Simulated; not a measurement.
# LiMg31O32 (Li on Mg in MgO, 64-site cell): the cost of one run

Program: an electronic-structure code. Level of theory: DFT PBE, scalar-relativistic, plane waves, PAW, and further levels as typed in the inputs. These are calculated values, not measurements.

3 further runs of the same task are left out: 2 for a known fault of the program, 1 that didn't finish.

**1. The system as given**

It takes space group Pm-3m (No. 221, cubic). The conventional cell has a = 8.434 Å, b = 8.434 Å, c = 8.434 Å, α = 90.00°, β = 90.00°, γ = 90.00°. Li (site symmetry m-3m) is surrounded by 6 O at 2.11 Å. O (site symmetry 4mm) is surrounded by 5 Mg at 2.11 Å and 1 Li at 2.11 Å. Mg (site symmetry mm2) is surrounded by 6 O at 2.11 Å. Around O (site symmetry 3m) lie 6 Mg at 2.11 Å. Around Mg (site symmetry 4/mmm) lie 6 O at 2.11 Å. O (site symmetry mm2) is surrounded by 6 Mg at 2.11 Å. Only part of the 10 independent sites is listed.

The input asks for a charge of -1 e on the cell.

Coordinates:

```cif
data_structure
_symmetry_space_group_name_H-M 'P 1'
_symmetry_Int_Tables_number 1
_cell_length_a 8.4340
_cell_length_b 8.4340
_cell_length_c 8.4340
_cell_angle_alpha 90.000
_cell_angle_beta 90.000
_cell_angle_gamma 90.000
_cell_volume 599.93
loop_
_atom_site_label
_atom_site_type_symbol
_atom_site_fract_x
_atom_site_fract_y
_atom_site_fract_z
_atom_site_occupancy
Li1 Li 0.00000 0.00000 0.00000 1
O1 O 0.25000 0.00000 0.00000 1
O2 O 0.75000 0.00000 0.00000 1
O3 O 0.00000 0.00000 0.25000 1
O4 O 0.00000 0.00000 0.75000 1
O5 O 0.00000 0.25000 0.00000 1
O6 O 0.00000 0.75000 0.00000 1
Mg1 Mg 0.00000 0.25000 0.25000 1
Mg2 Mg 0.00000 0.25000 0.75000 1
Mg3 Mg 0.00000 0.75000 0.25000 1
Mg4 Mg 0.00000 0.75000 0.75000 1
Mg5 Mg 0.25000 0.00000 0.25000 1
Mg6 Mg 0.25000 0.00000 0.75000 1
Mg7 Mg 0.75000 0.00000 0.25000 1
Mg8 Mg 0.75000 0.00000 0.75000 1
Mg9 Mg 0.25000 0.25000 0.00000 1
Mg10 Mg 0.25000 0.75000 0.00000 1
Mg11 Mg 0.75000 0.25000 0.00000 1
Mg12 Mg 0.75000 0.75000 0.00000 1
O7 O 0.25000 0.25000 0.25000 1
O8 O 0.25000 0.25000 0.75000 1
O9 O 0.25000 0.75000 0.25000 1
O10 O 0.25000 0.75000 0.75000 1
O11 O 0.75000 0.25000 0.25000 1
O12 O 0.75000 0.25000 0.75000 1
O13 O 0.75000 0.75000 0.25000 1
O14 O 0.75000 0.75000 0.75000 1
Mg13 Mg 0.00000 0.00000 0.50000 1
Mg14 Mg 0.00000 0.50000 0.00000 1
Mg15 Mg 0.50000 0.00000 0.00000 1
O15 O 0.25000 0.00000 0.50000 1
O16 O 0.25000 0.50000 0.00000 1
O17 O 0.75000 0.00000 0.50000 1
O18 O 0.75000 0.50000 0.00000 1
O19 O 0.00000 0.50000 0.25000 1
O20 O 0.00000 0.50000 0.75000 1
O21 O 0.50000 0.00000 0.25000 1
O22 O 0.50000 0.00000 0.75000 1
O23 O 0.00000 0.25000 0.50000 1
O24 O 0.00000 0.75000 0.50000 1
O25 O 0.50000 0.25000 0.00000 1
O26 O 0.50000 0.75000 0.00000 1
Mg16 Mg 0.50000 0.25000 0.25000 1
Mg17 Mg 0.50000 0.25000 0.75000 1
Mg18 Mg 0.50000 0.75000 0.25000 1
Mg19 Mg 0.50000 0.75000 0.75000 1
Mg20 Mg 0.25000 0.50000 0.25000 1
Mg21 Mg 0.25000 0.50000 0.75000 1
Mg22 Mg 0.75000 0.50000 0.25000 1
Mg23 Mg 0.75000 0.50000 0.75000 1
Mg24 Mg 0.25000 0.25000 0.50000 1
Mg25 Mg 0.25000 0.75000 0.50000 1
Mg26 Mg 0.75000 0.25000 0.50000 1
Mg27 Mg 0.75000 0.75000 0.50000 1
Mg28 Mg 0.00000 0.50000 0.50000 1
Mg29 Mg 0.50000 0.00000 0.50000 1
Mg30 Mg 0.50000 0.50000 0.00000 1
O27 O 0.25000 0.50000 0.50000 1
O28 O 0.75000 0.50000 0.50000 1
O29 O 0.50000 0.50000 0.25000 1
O30 O 0.50000 0.50000 0.75000 1
O31 O 0.50000 0.25000 0.50000 1
O32 O 0.50000 0.75000 0.50000 1
Mg31 Mg 0.50000 0.50000 0.50000 1
```

**2. PBE start**

input.yaml reads:

```yaml
crystal:
  lattice:
    - [8.434, 0.0, 0.0]
    - [0.0, 8.434, 0.0]
    - [0.0, 0.0, 8.434]
  atoms:
    - { symbol: Li, position: [0.0, 0.0, 0.0] }
    - { symbol: O, position: [0.25, 0.0, 0.0] }
    - { symbol: O, position: [0.75, 0.0, 0.0] }
    - { symbol: O, position: [0.0, 0.0, 0.25] }
    - { symbol: O, position: [0.0, 0.0, 0.75] }
    - { symbol: O, position: [0.0, 0.25, 0.0] }
    - { symbol: O, position: [0.0, 0.75, 0.0] }
    - { symbol: Mg, position: [0.0, 0.25, 0.25] }
    - { symbol: Mg, position: [0.0, 0.25, 0.75] }
    - { symbol: Mg, position: [0.0, 0.75, 0.25] }
    - { symbol: Mg, position: [0.0, 0.75, 0.75] }
    - { symbol: Mg, position: [0.25, 0.0, 0.25] }
    - { symbol: Mg, position: [0.25, 0.0, 0.75] }
    - { symbol: Mg, position: [0.75, 0.0, 0.25] }
    - { symbol: Mg, position: [0.75, 0.0, 0.75] }
    - { symbol: Mg, position: [0.25, 0.25, 0.0] }
    - { symbol: Mg, position: [0.25, 0.75, 0.0] }
    - { symbol: Mg, position: [0.75, 0.25, 0.0] }
    - { symbol: Mg, position: [0.75, 0.75, 0.0] }
    - { symbol: O, position: [0.25, 0.25, 0.25] }
    - { symbol: O, position: [0.25, 0.25, 0.75] }
    - { symbol: O, position: [0.25, 0.75, 0.25] }
    - { symbol: O, position: [0.25, 0.75, 0.75] }
    - { symbol: O, position: [0.75, 0.25, 0.25] }
    - { symbol: O, position: [0.75, 0.25, 0.75] }
    - { symbol: O, position: [0.75, 0.75, 0.25] }
    - { symbol: O, position: [0.75, 0.75, 0.75] }
    - { symbol: Mg, position: [0.0, 0.0, 0.5] }
    - { symbol: Mg, position: [0.0, 0.5, 0.0] }
    - { symbol: Mg, position: [0.5, 0.0, 0.0] }
    - { symbol: O, position: [0.25, 0.0, 0.5] }
    - { symbol: O, position: [0.25, 0.5, 0.0] }
    - { symbol: O, position: [0.75, 0.0, 0.5] }
    - { symbol: O, position: [0.75, 0.5, 0.0] }
    - { symbol: O, position: [0.0, 0.5, 0.25] }
    - { symbol: O, position: [0.0, 0.5, 0.75] }
    - { symbol: O, position: [0.5, 0.0, 0.25] }
    - { symbol: O, position: [0.5, 0.0, 0.75] }
    - { symbol: O, position: [0.0, 0.25, 0.5] }
    - { symbol: O, position: [0.0, 0.75, 0.5] }
    - { symbol: O, position: [0.5, 0.25, 0.0] }
    - { symbol: O, position: [0.5, 0.75, 0.0] }
    - { symbol: Mg, position: [0.5, 0.25, 0.25] }
    - { symbol: Mg, position: [0.5, 0.25, 0.75] }
    - { symbol: Mg, position: [0.5, 0.75, 0.25] }
    - { symbol: Mg, position: [0.5, 0.75, 0.75] }
    - { symbol: Mg, position: [0.25, 0.5, 0.25] }
    - { symbol: Mg, position: [0.25, 0.5, 0.75] }
    - { symbol: Mg, position: [0.75, 0.5, 0.25] }
    - { symbol: Mg, position: [0.75, 0.5, 0.75] }
    - { symbol: Mg, position: [0.25, 0.25, 0.5] }
    - { symbol: Mg, position: [0.25, 0.75, 0.5] }
    - { symbol: Mg, position: [0.75, 0.25, 0.5] }
    - { symbol: Mg, position: [0.75, 0.75, 0.5] }
    - { symbol: Mg, position: [0.0, 0.5, 0.5] }
    - { symbol: Mg, position: [0.5, 0.0, 0.5] }
    - { symbol: Mg, position: [0.5, 0.5, 0.0] }
    - { symbol: O, position: [0.25, 0.5, 0.5] }
    - { symbol: O, position: [0.75, 0.5, 0.5] }
    - { symbol: O, position: [0.5, 0.5, 0.25] }
    - { symbol: O, position: [0.5, 0.5, 0.75] }
    - { symbol: O, position: [0.5, 0.25, 0.5] }
    - { symbol: O, position: [0.5, 0.75, 0.5] }
    - { symbol: Mg, position: [0.5, 0.5, 0.5] }
total_charge: -1
scf:
  occupations: { method: fixed }
output:
  forces: true
  stress: false
kpoints:
  mp_grid: { grid: [1, 1, 1] }
hamiltonian:
  xc: pbe
relax:
  f_tol: 0.03
  max_steps: 60
```

Launch:

```
> dft run input.yaml --threads 8 --pin off --max-ram 16384MiB --backend cpu --events-out ev --progress --plain --runs-dir out
```

Q: Estimate wall time and peak memory on 8 threads of Intel Xeon Platinum 8259CL at 2.50GHz (Skylake/Cascade Lake), shared host.

About 8.5 s, with a peak of 0.99 GiB.
